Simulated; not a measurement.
# Monolayer W2CO2 (M2XT2-fcc type, a generated structure): relaxation and tunnelling images, part 2 of 3

Aim: relax monolayer W2CO2 (M2XT2-fcc type, a generated structure), then simulate its STM images at several biases.

DFT PBE+D3(BJ), scalar-relativistic, plane waves, PAW. Earlier steps stand in the parts before.

## 4. Relaxing the atoms

File input.yaml:

```yaml
crystal:
  lattice:
    - [3.0966240882, 0.0, 0.0]
    - [-1.5483120441, 2.6817551263, 0.0]
    - [0.0, 0.0, 24.4871204711]
  atoms:
    - { symbol: W, position: [0.3333333333, 0.6666666667, 0.5451252806] }
    - { symbol: W, position: [0.6666666667, 0.3333333333, 0.4548747194] }
    - { symbol: C, position: [0.0, 0.0, 0.4999999999] }
    - { symbol: O, position: [0.6666666667, 0.3333333333, 0.5916220524] }
    - { symbol: O, position: [0.3333333333, 0.6666666667, 0.4083779476] }
basis:
  ecutwfc: 420
  fft_grid_basis: typed
kpoints:
  mp_grid: { grid: [12, 12, 1] }
hamiltonian:
  xc: pbe
  dispersion: d3bj
scf:
  occupations: { method: gaussian, width: 0.05 }
output:
  forces: true
  eigenvalues: true
efield:
  axis: 3
  dipole_correction: true
  ramp_width: 0.04
relax:
  adjacent_minimum: "off"
  f_tol: 0.04
  max_steps: 40
```

Started as:

```console
$ dft run input.yaml --threads 1 --pin off --max-ram 2211MiB --backend cpu --events-out ev --progress --plain --runs-dir out
```

Log:

```text
Warning: RAYON_NUM_THREADS=1 ignored (pool sized by the plan → 1); use --threads N
Engine: dft, x86_64-unknown-linux-gnu
Pseudopotentials: kind: paw
Pseudopotential: W, paw, valence charge 14, recommended cutoff 420 eV (normal), W.paw
Pseudopotential: C, paw, valence charge 4, recommended cutoff 420 eV (normal), C.paw
Pseudopotential: O, paw, valence charge 6, recommended cutoff 420 eV (normal), O.paw
Functional definition: PBE
  parameter kappa = 0.804
  parameter beta = 0.06672455060314922
  exchange = pbe_x(kappa = kappa, mu = beta*pi^2/3)
  correlation = pbe_c(beta = beta)
Crystal: 5 atoms, lattice volume = 203.351 Å³
Basis set: ecut = 420 eV, 3957 PW (Γ), exchange–correlation on 48×48×360 points (8 copies of the dense FFT grid, shifted against one another)
Bands: 27, of which v1, the nominal top of the filled ones, is band 22 counted from 1 (21 counted from 0)
Symmetry: 6 space group operations
k-points: 19 of 144 (time reversal used)
Non-local potential: W, projectors of the file, l = 0: 3, l = 1: 2, l = 2: 2, l = 3: 1
Non-local potential: C, projectors of the file, l = 0: 2, l = 1: 2, l = 2: 1
Non-local potential: O, projectors of the file, l = 0: 2, l = 1: 2, l = 2: 1
PAW form: soft (Blöchl's): semilocal exchange-correlation on the pseudo side does not see the compensation charge
PAW one-centre angular grid: W, 590 points (default); XC on 64 Gauss nodes
PAW one-centre angular grid: C, 110 points (default); XC on 64 Gauss nodes
PAW one-centre angular grid: O, 110 points (default); XC on 64 Gauss nodes
Initial density: superposition of atomic densities (neutral atoms: chi_scale 0, normalization atom), corrected by the library's trained network
Initial wavefunctions: pseudopotential atomic-orbital guess
Functional: x = pbe(κ = 0.804, μ = 0.2195149727645171), c = pbe(β = 0.06672455060314922)
SCF iter   1: F=—  HF=-22155.961157 eV  |F-HF|=—  |Δ(HF+E_count)|=         —  Δρ=5.74e-3  dr2=6.68e-2  ethr=1.77e-3  p=0.000 e·Å  D=2.87e-10 V/Å  ΔV_dip=-0.00 eV  dr2_dipole=2.00e-8  V_vac-E_F(+/−)=6.04/6.04 eV  ⟨swp⟩=10.4  Hψ=3197  notcnv=0
efield: sawtooth ramp at fractional position 0.9800 (placed from the atoms, in the widest stretch of the axis that holds none; the zero of the levels goes with the place), width 0.0400; the density the first Hamiltonian is built on has a dipole p = 0.000 e·Å; the dipole correction subtracts the counter field D = 2.87e-10 V/Å, which shifts the + side's vacuum level by -0.00 eV against the − side's; the planar-averaged density in the ramp window peaks in size at 2.1e-6 e/Å³
preconditioner: auto → LDOS  [insulator: Δε(μ)=0.264 eV  Ē_g=9.461 eV  σ=0.050 eV  W_gap=0.57  n_scr=16 (ndim 8)  ℏωp=13.8 eV  f_vac=0.712  D(μ)=2.37/eV (n_scr^D=10)  ε∞_Penn≈3.1  β→1.0]
SCF iter   2: F=—  HF=-22155.962641 eV  |F-HF|=—  |Δ(HF+E_count)|=   1.48e-3  Δρ=4.16e-3  dr2=3.07e-2  ethr=1.52e-4  p=-0.000 e·Å  D=-4.30e-5 V/Å  ΔV_dip=0.00 eV  dr2_dipole=7.05e-8  V_vac-E_F(+/−)=5.70/5.69 eV  ⟨swp⟩=4.0  Hψ=1488  notcnv=0  defer=10
SCF iter   3: F=—  HF=-22155.955498 eV  |F-HF|=—  |Δ(HF+E_count)|=   7.14e-3  Δρ=7.74e-4  dr2=9.82e-4  ethr=6.98e-5  p=-0.000 e·Å  D=-1.43e-6 V/Å  ΔV_dip=0.00 eV  dr2_dipole=1.80e-10  V_vac-E_F(+/−)=5.80/5.80 eV  ⟨swp⟩=2.2  Hψ=944  notcnv=0  defer=10
SCF iter   4: F=—  HF=-22155.955449 eV  |F-HF|=—  |Δ(HF+E_count)|=   4.90e-5  Δρ=1.11e-4  dr2=2.84e-5  ethr=2.23e-6  p=0.000 e·Å  D=1.37e-6 V/Å  ΔV_dip=-0.00 eV  dr2_dipole=1.17e-12  V_vac-E_F(+/−)=5.77/5.77 eV  ⟨swp⟩=2.9  Hψ=908  notcnv=0  defer=10
iter 5 did not close the SCF: its close was put off for the readings that it lacked (scf_convergence_deferred on its scf_iter line)
SCF iter   5: F=-22155.955473 eV  HF=-22155.955470 eV  |F-HF|=3.07e-6  |Δ(HF+E_count)|=   2.14e-5  Δρ=3.43e-5  dr2=2.77e-6  ethr=6.46e-8  p=-0.000 e·Å  D=-1.35e-7 V/Å  ΔV_dip=0.00 eV  dr2_dipole=5.10e-12  V_vac-E_F(+/−)=5.77/5.77 eV  ⟨swp⟩=3.3  Hψ=1104  notcnv=0  defer=10
SCF iter   6: F=-22155.955475 eV  HF=-22155.955474 eV  |F-HF|=9.29e-7  |Δ(HF+E_count)|=   3.90e-6  Δρ=8.71e-6  dr2=7.07e-8  ethr=6.30e-9  p=-0.000 e·Å  D=-2.30e-8 V/Å  ΔV_dip=0.00 eV  dr2_dipole=1.24e-12  V_vac-E_F(+/−)=5.77/5.77 eV  ⟨swp⟩=6.9  Hψ=2443  notcnv=0
SCF 1 converged in 6 iterations: F = -22155.955475 eV  dr2 = 7.07e-8
relax step   1: F+E_penalty+E_count = -22155.95547498 eV  Δ(F+E_penalty+E_count) = +0.000e0 eV  max|allowed force component| = 6.398e-4 eV/Å  Δτ_max = 0.0000 Å  (6 SCF iters, dr2 threshold 4.00e-5 eV, accepted)
Initial density: handed on by an earlier stage of this run
Initial wavefunctions: those handed on with the density
iter 1 solved again at ethr=1.60e-10 eV; its pass at ethr=3.10e-3 eV (dr2=7.04e-8 eV) is discarded
SCF iter   1: F=—  HF=-22155.955462 eV  |F-HF|=—  |Δ(HF+E_count)|=         —  Δρ=8.69e-6  dr2=7.07e-8  ethr=1.60e-10  p=-0.000 e·Å  D=-2.30e-8 V/Å  ΔV_dip=0.00 eV  dr2_dipole=1.24e-12  V_vac-E_F(+/−)=5.77/5.77 eV  ⟨swp⟩=1.1  Hψ=1483  notcnv=0
efield: sawtooth ramp at fractional position 0.9800 (handed on by an earlier solve), width 0.0400; the density the first Hamiltonian is built on has a dipole p = -0.000 e·Å; the dipole correction subtracts the counter field D = -2.30e-8 V/Å, which shifts the + side's vacuum level by +0.00 eV against the − side's; the planar-averaged density in the ramp window peaks in size at 4.8e-6 e/Å³
preconditioner: auto → LDOS  [insulator: Δε(μ)=0.253 eV  Ē_g=9.397 eV  σ=0.050 eV  W_gap=0.56  n_scr=16 (ndim 8)  ℏωp=13.8 eV  f_vac=0.711  D(μ)=2.31/eV (n_scr^D=10)  ε∞_Penn≈3.2  β→1.0]
SCF iter   2: F=-22155.955475 eV  HF=-22155.955475 eV  |F-HF|=5.80e-8  |Δ(HF+E_count)|=   1.31e-5  Δρ=1.89e-6  dr2=9.88e-9  ethr=1.60e-10  p=0.000 e·Å  D=2.51e-8 V/Å  ΔV_dip=-0.00 eV  dr2_dipole=3.87e-13  V_vac-E_F(+/−)=5.77/5.77 eV  ⟨swp⟩=6.2  Hψ=2132  notcnv=0
SCF 2 converged in 2 iterations: F = -22155.955475 eV  dr2 = 9.88e-9
relax step   2: F+E_penalty+E_count = -22155.95547500 eV  Δ(F+E_penalty+E_count) = -1.590e-8 eV  max|allowed force component| = 7.866e-4 eV/Å  Δτ_max = 0.0000 Å  (2 SCF iters, accepted)
SCF converged after 2 iterations
Free energy (F): -22155.955475 eV
Harris-Foulkes:  -22155.955475 eV  (|F-HF|=5.80e-8)
Internal energy: -22155.952582 eV  (E = F + TS)
E sigma→0 (E₀):  -22155.954028 eV
Entropy (-TS):   -0.002893 eV (-0.579 meV/atom)
Fermi energy:    0.368250 eV
Dipole field:    D = -0.000001 V/Å  (p = -0.000001 e·Å, saw-weighted, corrected)
Work function:   Φ+ = 5.7671 eV   Φ− = 5.7671 eV
Levels:          The Fermi level and band energies are counted from a zero that moves with the ramp; work functions are not
--- Per-component energies (eV) ---
  E_band       = -985.038742
  E_kinetic    = 1343.528023
  E_local      = -54735.388035  (includes V_loc(G=0)·N_el)
  E_nonlocal   = 121.924427
  E_hartree    = 26669.111725
  E_xc         = -730.508112
  E_vxc        = -726.714193  (∫ρ·V_xc dr)
  E_paw        = -17539.074686  (= ΣΔE_a)
  E_vpaw       = -326.627164  (= ΣTr[D̂ρ^β])
  E_aug_tail   = 0.004698  (compensation charges beyond the density's cutoff)
  E_efield     = 0.000000  (sawtooth field / dipole correction)
  E_vefield    = 0.000000  (∫n·V_field dr)
  E_ewald      = 22715.619283
  E_disp       = -1.169905  (pairwise vdW)
  E_smearing   = -0.002893  (= −TS)
  E_closure    = -0.000000  (closes the sum)
  Σ components = -22155.955475   (vs F -22155.955475, Δ=0.00e0)
--- Forces (eV/Å), atoms counted from 1 ---
  atom   1  W     -0.00000000     0.00000000    -0.00078674
  atom   2  W     -0.00000000     0.00000000     0.00078609
  atom   3  C      0.00000000     0.00000000     0.00000058
  atom   4  O      0.00000000     0.00000000     0.00050852
  atom   5  O     -0.00000000     0.00000000    -0.00050890
  max |Σ_I F_I| component: 4.61e-7 eV/Å
--- Band table (eV; the first three rows and the last of 19) ---
  k-point 0: bands = ["-75.4139", "-75.3543", "-40.0171", "-39.5080", "-39.5080", "-39.4208", "-39.4062", "-39.4062", "-19.5629", "-19.3013", "-13.6366", "-8.6035", "-7.2726", "-7.2726", "-5.2964", "-5.2964", "-4.8708", "-2.6881", "-2.5742", "-2.5742", "-2.3108", "-2.3108", "-0.5416", "0.9633", "0.9633", "1.7319", "2.3713"]
  k-point 1: bands = ["-75.4112", "-75.3534", "-40.0071", "-39.5615", "-39.5203", "-39.4356", "-39.4088", "-39.4036", "-19.4993", "-19.2680", "-13.6470", "-8.4764", "-7.2788", "-7.1760", "-5.5304", "-5.2475", "-4.7224", "-3.4845", "-3.2246", "-2.5635", "-1.9279", "-1.6496", "-0.4403", "1.0618", "1.0784", "1.8830", "2.2694"]
  k-point 2: bands = ["-75.4039", "-75.3513", "-39.9824", "-39.6741", "-39.5521", "-39.5100", "-39.4176", "-39.3916", "-19.3390", "-19.1834", "-13.6402", "-8.1398", "-7.2633", "-6.9290", "-5.9534", "-5.1601", "-4.6256", "-4.3890", "-3.7886", "-2.6713", "-1.9875", "-1.0102", "-0.0094", "1.2300", "1.4667", "2.2075", "2.3552"]
  k-point 18: bands = ["-75.3548", "-75.3548", "-39.9290", "-39.9290", "-39.9179", "-39.6579", "-39.4911", "-39.4911", "-18.8398", "-18.8398", "-12.8516", "-7.5734", "-7.5734", "-6.3661", "-6.2321", "-5.4566", "-4.7538", "-4.7538", "-4.3237", "-4.3237", "-0.4197", "-0.3210", "-0.3210", "2.1377", "2.1377", "2.8291", "4.7730"]
--- Relaxed structure (2 steps of the walk, 2 accepted, 0 SCFs on fresh bases) ---
  F+E_penalty+E_count = -22155.95547500 eV   max|allowed force component| = 7.866e-4 eV/Å
  atoms:
    - { symbol: W, position: [0.3333333333333333, 0.6666666666666666, 0.5451252805999999] }
    - { symbol: W, position: [0.6666666666666666, 0.3333333333333333, 0.4548747194] }
    - { symbol: C, position: [0.0, 0.0, 0.4999999999] }
    - { symbol: O, position: [0.6666666666666666, 0.3333333333333333, 0.5916220524] }
    - { symbol: O, position: [0.3333333333333333, 0.6666666666666666, 0.40837794759999996] }
```

Run time: 15 s. Hardware: 1 thread of Intel Xeon Platinum 8488C (Sapphire Rapids), shared host; peak memory 0.53 GiB.

The steps of the relaxation:

| step | energy from step 1 (eV/cell) | largest force component (eV/Å) |
| --- | --- | --- |
| 1 | 0.0000 | 0.0006 |
| 2 | 0.0000 | 0.0008 |

Step 1 is the start.

Read from this run: work function 5.77 eV.

[end of part 2 of 3]
